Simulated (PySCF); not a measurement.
# MP2/pc-1 run of C2H7Ga (SMILES [CH3][GaH][CH3])

Aim: the vertical singlet–triplet gap of C2H7Ga at MP2/pc-1, from 2 runs. The job is set up through a Python script.

The results are computed with PySCF 2.14.0.

## Step 1: The molecule

C2H7Ga: 10 atoms, total charge 0, spin state singlet. As SMILES, `[CH3][GaH][CH3]`. Geometry: relaxed at PBE0-D4/def2-TZVP.

Bond lengths: C1–Ga2 1.971 Å, Ga2–C3 1.971 Å, C1–H4 1.096 Å, C1–H5 1.091 Å, C1–H6 1.092 Å, Ga2–H7 1.579 Å, C3–H8 1.096 Å, C3–H9 1.091 Å, C3–H10 1.092 Å. Some angles: C1–Ga2–C3 120.1°, C1–Ga2–H7 120.0°, C3–Ga2–H7 119.9°, Ga2–C1–H4 109.0°, Ga2–C1–H5 112.5°, Ga2–C1–H6 111.5°, Ga2–C3–H8 109.0°, Ga2–C3–H9 112.5°, Ga2–C3–H10 111.5°, H4–C1–H5 107.5°.

## Step 2: The energy at MP2/pc-1

start.xyz reads:

```xyz
10
C2H7Ga
C     -1.063400     1.142800    -0.711800
Ga     0.649000     0.266100    -0.281300
C      0.681500    -1.321500     0.886900
H     -1.533700     0.614200    -1.548200
H     -0.935400     2.183800    -1.011500
H     -1.759700     1.095200     0.128600
H      1.997300     0.836500    -0.872600
H      0.687700    -0.994000     1.932300
H      1.569300    -1.935900     0.730500
H     -0.209600    -1.938300     0.750100
```

job.py reads:

```python
from pyscf import gto, mp

mol = gto.M(
    atom='start.xyz',
    max_memory=1860,
    charge=0,
    verbose=3,
    basis='pc-1',
)

mf = mol.RHF()
mf.conv_tol = 1e-10
mf.kernel()
if not mf.converged:
    mf = mf.newton().run(mf.mo_coeff, mf.mo_occ)

pt = mp.MP2(mf, frozen=11).run()
etot = pt.e_tot
print(f'total energy: {etot:.8f} hartree')
```

On the command line:

```
$ OMP_NUM_THREADS=1 python job.py
```

Log:

```text
converged SCF energy = -2002.91655719418
E(RMP2) = -2003.2946119092  E_corr = -0.378054715018896
E(SCS-RMP2) = -2003.30084238209  E_corr = -0.384285187902309
total energy: -2003.29461191 hartree
```

Wall time 2.6 s (1 thread of Arm Neoverse V1, shared host); peak memory 0.21 GiB.

## Step 3: The triplet

run.py reads:

```python
from pyscf import gto, scf, mp

mol = gto.Mole()
mol.atom = [
    ('C', (-1.063400, 1.142800, -0.711800)),
    ('Ga', (0.649000, 0.266100, -0.281300)),
    ('C', (0.681500, -1.321500, 0.886900)),
    ('H', (-1.533700, 0.614200, -1.548200)),
    ('H', (-0.935400, 2.183800, -1.011500)),
    ('H', (-1.759700, 1.095200, 0.128600)),
    ('H', (1.997300, 0.836500, -0.872600)),
    ('H', (0.687700, -0.994000, 1.932300)),
    ('H', (1.569300, -1.935900, 0.730500)),
    ('H', (-0.209600, -1.938300, 0.750100)),
]
mol.spin = 2
mol.verbose = 3
mol.max_memory = 1860
mol.basis = 'pc-1'
mol.build()

myscf = scf.UHF(mol)
myscf.conv_tol = 1e-10
myscf.kernel()
if not myscf.converged:
    myscf = myscf.newton().run(myscf.mo_coeff, myscf.mo_occ)

pt = mp.MP2(myscf, frozen=11).run()
etot = pt.e_tot
print(f'total energy: {etot:.8f} hartree')
```

On the command line:

```
$ OMP_NUM_THREADS=1 python run.py
```

Log:

```text
WARN: HOMO 0.0209671523769628 >= LUMO -0.276615031000972

converged SCF energy = -2002.7280086483  <S^2> = 2.0695864  2S+1 = 3.0460377
E(UMP2) = -2003.09791920494  E_corr = -0.369910556640768
E(SCS-UMP2) = -2003.10261809824  E_corr = -0.374609449938072
total energy: -2003.09791920 hartree
```

It took 4.8 s on 1 thread of Arm Neoverse V1, shared host; peak memory 0.23 GiB.

## Step 4: Outcome

At MP2/pc-1, 11 core orbitals frozen:

| quantity | value |
| --- | --- |
| singlet: total energy | -2003.29461 Eh |
| singlet: dipole moment (Hartree–Fock density) | 0.54 D |
| singlet: HOMO energy (Hartree–Fock orbitals) | -10.59 eV |
| singlet: LUMO energy (Hartree–Fock orbitals) | 1.73 eV |
| singlet: HOMO–LUMO gap (Hartree–Fock orbitals) | 12.31 eV |
| singlet: correlation energy (11 core orbitals frozen) | -378.1 mEh |
| triplet: total energy | -2003.09792 Eh |
| triplet: dipole moment (Hartree–Fock density) | 3.48 D |
| triplet: HOMO energy (Hartree–Fock orbitals) (highest over α and β) | -4.58 eV |
| triplet: LUMO energy (Hartree–Fock orbitals) (lowest over α and β) | -2.33 eV |
| triplet: correlation energy (11 core orbitals frozen) | -369.9 mEh |
| triplet: ⟨S²⟩ of the reference determinant | 2.070 |
| vertical energy of the triplet above the singlet | 5.352 eV |

**Reading.** At this shape the triplet lies 5.35 eV (123 kcal/mol) above the singlet. Mulliken charges (triplet) of the mean-field density run from -0.41 on C3 to +0.17 on H8; they depend strongly on the basis.
